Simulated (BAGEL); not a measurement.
**triplet C2H3FSSi: levels of theory compared**

We compute a comparison of 4 runs (UHF/STO-3G, ROHF/6-31G*, UHF/6-31G*, ROHF/def2-SVP) of triplet C2H3FSSi. 

Program for the calculation: BAGEL 1.2.2.

### Step 1. The system as given

C2H3FSSi: 8 atoms, total charge 0, spin state triplet. As SMILES of the parent species, `FC1=C(S)[SiH2]1`. The shape is that of a PBE0-D4/def2-TZVP optimisation. This is one conformer, not always the lowest. That shape belongs to the parent species and isn't relaxed for this state.

Bond lengths: F1–C2 1.323 Å, C2–C3 1.330 Å, C3–S4 1.716 Å, C2–Si5 1.787 Å, C3–Si5 1.834 Å, S4–H6 1.346 Å, Si5–H7 1.484 Å, Si5–H8 1.484 Å. Some angles: F1–C2–C3 134.2°, F1–C2–Si5 155.5°, C3–C2–Si5 70.3°, C2–C3–S4 142.5°, C2–C3–Si5 66.6°, S4–C3–Si5 150.8°, C2–Si5–C3 43.1°, C3–S4–H6 97.7°, C2–Si5–H7 122.6°, C2–Si5–H8 122.6°.

### Step 2. A single-point energy at UHF/STO-3G (density fitting with qzvpp-jkfit) (run 1)

File hf.json:

```json
{ "bagel": [

{
  "title": "molecule",
  "basis": "sto-3g",
  "df_basis": "qzvpp-jkfit",
  "angstrom": "true",
  "geometry": [
    { "atom": "F", "xyz": [       1.510900,       1.594300,       0.025500 ] },
    { "atom": "C", "xyz": [       0.798700,       0.479100,       0.022400 ] },
    { "atom": "C", "xyz": [      -0.501900,       0.209500,      -0.044700 ] },
    { "atom": "S", "xyz": [      -2.043600,       0.954600,      -0.161500 ] },
    { "atom": "Si", "xyz": [       0.547400,      -1.289800,       0.069300 ] },
    { "atom": "H", "xyz": [      -1.625000,       2.234000,      -0.181400 ] },
    { "atom": "H", "xyz": [       0.774400,      -2.161700,      -1.109900 ] },
    { "atom": "H", "xyz": [       0.631000,      -2.076900,       1.324600 ] }
  ]
},

{
  "title": "uhf",
  "nopen": 2
},

{
  "title": "print",
  "file": "orbitals.molden",
  "orbitals": "true"
}

]}
```

Started as:

```sh
$ BAGEL_NUM_THREADS=1 BAGEL hf.json > hf.out
```

The program printed:

```text
* using 1 threads per process

  ===============================================================
  ===============================================================

  *** Geometry ***

  { "atom" : "F", "xyz" : [      2.855187,      3.012790,      0.048188 ] },
  { "atom" : "C", "xyz" : [      1.509324,      0.905368,      0.042330 ] },
  { "atom" : "C", "xyz" : [     -0.948454,      0.395898,     -0.084471 ] },
  { "atom" : "S", "xyz" : [     -3.861844,      1.803933,     -0.305191 ] },
  { "atom" : "Si", "xyz" : [      1.034436,     -2.437369,      0.130958 ] },
  { "atom" : "H", "xyz" : [     -3.070805,      4.221648,     -0.342796 ] },
  { "atom" : "H", "xyz" : [      1.463404,     -4.085021,     -2.097407 ] },
  { "atom" : "H", "xyz" : [      1.192417,     -3.924772,      2.503131 ] },

  Number of auxiliary basis functions:      537

  Since a DF basis is specified, we compute 2- and 3-index integrals:
    o Being stored without compression. Storage requirement is 0.006 GB

  Number of basis functions:       36
  Number of electrons      :       54

    * METHOD: MOLECULE                             0.30

  *** Open-shell HF ***

  === Nuclear Repulsion ===
   254.5310129507

      * DIIS with orbital gradients will be used.

  === UHF iteration (sto-3g) ===
      0       -853.02278641          0.01935227           0.08
      1       -853.09462695          0.00609135           0.08
      2       -853.10598756          0.00289163           0.08
      3       -853.11082613          0.00187682           0.10
      4       -853.11359072          0.00073310           0.13
      5       -853.11432223          0.00023220           0.13
      6       -853.11447027          0.00003774           0.10
      7       -853.11450396          0.00002099           0.08
      8       -853.11453394          0.00001051           0.08
      9       -853.11454682          0.00000524           0.09
     10       -853.11454967          0.00000251           0.10
     11       -853.11455014          0.00000095           0.10
     12       -853.11455016          0.00000031           0.08
     13       -853.11455016          0.00000010           0.08
     14       -853.11455016          0.00000006           0.08
     15       -853.11455016          0.00000003           0.08
     16       -853.11455016          0.00000001           0.08
     17       -853.11455016          0.00000001           0.11
    * SCF iteration converged.

    * S^2 (UHF) is 2.0718

    * Permanent dipole moment:
           (   -0.126989,     0.438810,    -0.022790) a.u.

    * METHOD: UHF                                  1.78

    * METHOD: PRINT                                0.00

  ===============================================================
```

It took 2.3 s on 1 thread of Intel Xeon Platinum 8259CL at 2.50GHz (Skylake/Cascade Lake), shared host; peak memory 0.08 GiB.

### Step 3. The energy at ROHF/6-31G(d) (density fitting with qzvpp-jkfit, spherical functions) (run 2)

File calc.json:

```json
{ "bagel" : [

{
  "title" : "molecule",
  "basis" : "6-31gs.json",
  "df_basis" : "qzvpp-jkfit",
  "angstrom" : "true",
  "geometry" : [
    { "atom" : "F", "xyz" : [    1.510900,    1.594300,    0.025500 ] },
    { "atom" : "C", "xyz" : [    0.798700,    0.479100,    0.022400 ] },
    { "atom" : "C", "xyz" : [   -0.501900,    0.209500,   -0.044700 ] },
    { "atom" : "S", "xyz" : [   -2.043600,    0.954600,   -0.161500 ] },
    { "atom" : "Si", "xyz" : [    0.547400,   -1.289800,    0.069300 ] },
    { "atom" : "H", "xyz" : [   -1.625000,    2.234000,   -0.181400 ] },
    { "atom" : "H", "xyz" : [    0.774400,   -2.161700,   -1.109900 ] },
    { "atom" : "H", "xyz" : [    0.631000,   -2.076900,    1.324600 ] }
  ]
},
{ "title" : "rohf", "nopen" : 2 },
{ "title" : "print", "file" : "orbitals.molden", "orbitals" : "true" }

]}
```

The basis set 6-31G* is read from a file made from the Basis Set Exchange's data (not shown).

Started as:

```sh
$ BAGEL_NUM_THREADS=1 BAGEL calc.json > calc.out
```

The program printed:

```text
* using 1 threads per process

  ===============================================================
  ===============================================================

  *** Geometry ***

  { "atom" : "F", "xyz" : [      2.855187,      3.012790,      0.048188 ] },
  { "atom" : "C", "xyz" : [      1.509324,      0.905368,      0.042330 ] },
  { "atom" : "C", "xyz" : [     -0.948454,      0.395898,     -0.084471 ] },
  { "atom" : "S", "xyz" : [     -3.861844,      1.803933,     -0.305191 ] },
  { "atom" : "Si", "xyz" : [      1.034436,     -2.437369,      0.130958 ] },
  { "atom" : "H", "xyz" : [     -3.070805,      4.221648,     -0.342796 ] },
  { "atom" : "H", "xyz" : [      1.463404,     -4.085021,     -2.097407 ] },
  { "atom" : "H", "xyz" : [      1.192417,     -3.924772,      2.503131 ] },

  Number of auxiliary basis functions:      537

  Since a DF basis is specified, we compute 2- and 3-index integrals:
    o Being stored without compression. Storage requirement is 0.030 GB

  Number of basis functions:       84
  Number of electrons      :       54

    * METHOD: MOLECULE                             0.46

  *** Open-shell HF ***

  === Nuclear Repulsion ===
   254.5310129507

      * DIIS with orbital gradients will be used.

  === ROHF iteration (6-31gs.json) ===
      0       -862.88216922          0.02670994           0.22
      1       -862.98798384          0.01682000           0.24
      2       -863.01930489          0.01037325           0.21
      3       -863.03722541          0.00175840           0.21
      4       -863.04077325          0.00114607           0.21
      5       -863.04210496          0.00077797           0.21
      6       -863.04391362          0.00053873           0.22
      7       -863.04461288          0.00027819           0.21
      8       -863.04482901          0.00017696           0.21
      9       -863.04488405          0.00006526           0.21
[... 19 lines of this table left out ...]
     29       -863.04493027          0.00000001           0.29
     30       -863.04493027          0.00000001           0.21
     31       -863.04493027          0.00000001           0.21
     32       -863.04493027          0.00000001           0.21
    * SCF iteration converged.

    * S^2 (ROHF) is 2.0000

    * Permanent dipole moment:
           (    0.901728,    -1.681566,     0.111714) a.u.

    * METHOD: ROHF                                 7.45

    * METHOD: PRINT                                0.01

  ===============================================================
```

Run time: 8.4 s. Hardware: 1 thread of Intel Xeon Platinum 8259CL at 2.50GHz (Skylake/Cascade Lake), shared host; peak memory 0.14 GiB.

Run 3 isn't shown in full; the table further down has it.

### Step 4. A single-point energy at ROHF/def2-SVP (density fitting with qzvpp-jkfit) (run 4)

File input.json:

```json
{ "bagel" : [

{
  "title" : "molecule",
  "basis" : "svp",
  "df_basis" : "qzvpp-jkfit",
  "angstrom" : "true",
  "geometry" : [
    { "atom" : "F", "xyz" : [       1.510900,       1.594300,       0.025500 ] },
    { "atom" : "C", "xyz" : [       0.798700,       0.479100,       0.022400 ] },
    { "atom" : "C", "xyz" : [      -0.501900,       0.209500,      -0.044700 ] },
    { "atom" : "S", "xyz" : [      -2.043600,       0.954600,      -0.161500 ] },
    { "atom" : "Si", "xyz" : [       0.547400,      -1.289800,       0.069300 ] },
    { "atom" : "H", "xyz" : [      -1.625000,       2.234000,      -0.181400 ] },
    { "atom" : "H", "xyz" : [       0.774400,      -2.161700,      -1.109900 ] },
    { "atom" : "H", "xyz" : [       0.631000,      -2.076900,       1.324600 ] }
  ]
},

{ "title" : "rohf", "charge" : 0, "nopen" : 2 },

{ "title" : "print", "file" : "orbitals.molden", "orbitals" : "true" }

]}
```

Started as:

```sh
$ BAGEL_NUM_THREADS=1 BAGEL input.json > input.out
```

The program printed:

```text
* using 1 threads per process

  ===============================================================
  ===============================================================

  *** Geometry ***

  { "atom" : "F", "xyz" : [      2.855187,      3.012790,      0.048188 ] },
  { "atom" : "C", "xyz" : [      1.509324,      0.905368,      0.042330 ] },
  { "atom" : "C", "xyz" : [     -0.948454,      0.395898,     -0.084471 ] },
  { "atom" : "S", "xyz" : [     -3.861844,      1.803933,     -0.305191 ] },
  { "atom" : "Si", "xyz" : [      1.034436,     -2.437369,      0.130958 ] },
  { "atom" : "H", "xyz" : [     -3.070805,      4.221648,     -0.342796 ] },
  { "atom" : "H", "xyz" : [      1.463404,     -4.085021,     -2.097407 ] },
  { "atom" : "H", "xyz" : [      1.192417,     -3.924772,      2.503131 ] },

  Number of auxiliary basis functions:      537

  Since a DF basis is specified, we compute 2- and 3-index integrals:
    o Being stored without compression. Storage requirement is 0.037 GB

  Number of basis functions:       93
  Number of electrons      :       54

    * METHOD: MOLECULE                             0.42

  *** Open-shell HF ***

  === Nuclear Repulsion ===
   254.5310129507

      * DIIS with orbital gradients will be used.

  === ROHF iteration (svp) ===
      0       -862.55378942          0.02853649           0.24
      1       -862.69777249          0.01847664           0.25
      2       -862.74108058          0.01083314           0.24
      3       -862.76563656          0.00209621           0.24
      4       -862.76829934          0.00112979           0.24
      5       -862.76970545          0.00081349           0.24
      6       -862.77093932          0.00044442           0.24
      7       -862.77148613          0.00015991           0.24
      8       -862.77176878          0.00006514           0.25
      9       -862.77182302          0.00003736           0.24
     10       -862.77181075          0.00001485           0.24
     11       -862.77182818          0.00000586           0.25
     12       -862.77182728          0.00000189           0.24
     13       -862.77182949          0.00000067           0.24
     14       -862.77182957          0.00000027           0.24
     15       -862.77182958          0.00000013           0.24
     16       -862.77182954          0.00000009           0.24
     17       -862.77182953          0.00000007           0.24
     18       -862.77182953          0.00000004           0.24
     19       -862.77182952          0.00000002           0.25
     20       -862.77182953          0.00000001           0.30
     21       -862.77182953          0.00000001           0.24
    * SCF iteration converged.

    * S^2 (ROHF) is 2.0000

    * Permanent dipole moment:
           (    0.052233,     0.532416,    -0.015509) a.u.

    * METHOD: ROHF                                 5.65

    * METHOD: PRINT                                0.02

  ===============================================================
```

Run time: 6.6 s. Hardware: 1 thread of Intel Xeon Platinum 8259CL at 2.50GHz (Skylake/Cascade Lake), shared host; peak memory 0.15 GiB.

### Step 5. The series

```csv
run,level,energy (Eh),dipole moment (D),⟨S²⟩,wall time
1,UHF/STO-3G (density fitting with qzvpp-jkfit),-853.114550,1.16,2.072,2.3 s
2,"ROHF/6-31G* (density fitting with qzvpp-jkfit, spherical functions)",-863.044930,4.86,2.000,8.4 s
3,"UHF/6-31G* (density fitting with qzvpp-jkfit, spherical functions)",-863.050919,5.16,2.024,12 s
4,ROHF/def2-SVP (density fitting with qzvpp-jkfit),-862.771830,1.36,2.000,6.6 s
```

### Step 6. Outcome

| quantity | value |
| --- | --- |
| run 4: total energy | -862.77183 Eh |
| run 4: dipole moment | 1.36 D |
| run 4: ⟨S²⟩ | 2.000 |

What this shows: The dipole moment runs from 1.16 D (UHF/STO-3G) to 5.16 D (UHF/6-31G*). A spread this wide suggests that the runs stand on different electronic states. In run 1 the basis is minimal, so dipoles, gaps and forces are rough. All runs together took 29 s, the longest 12 s.
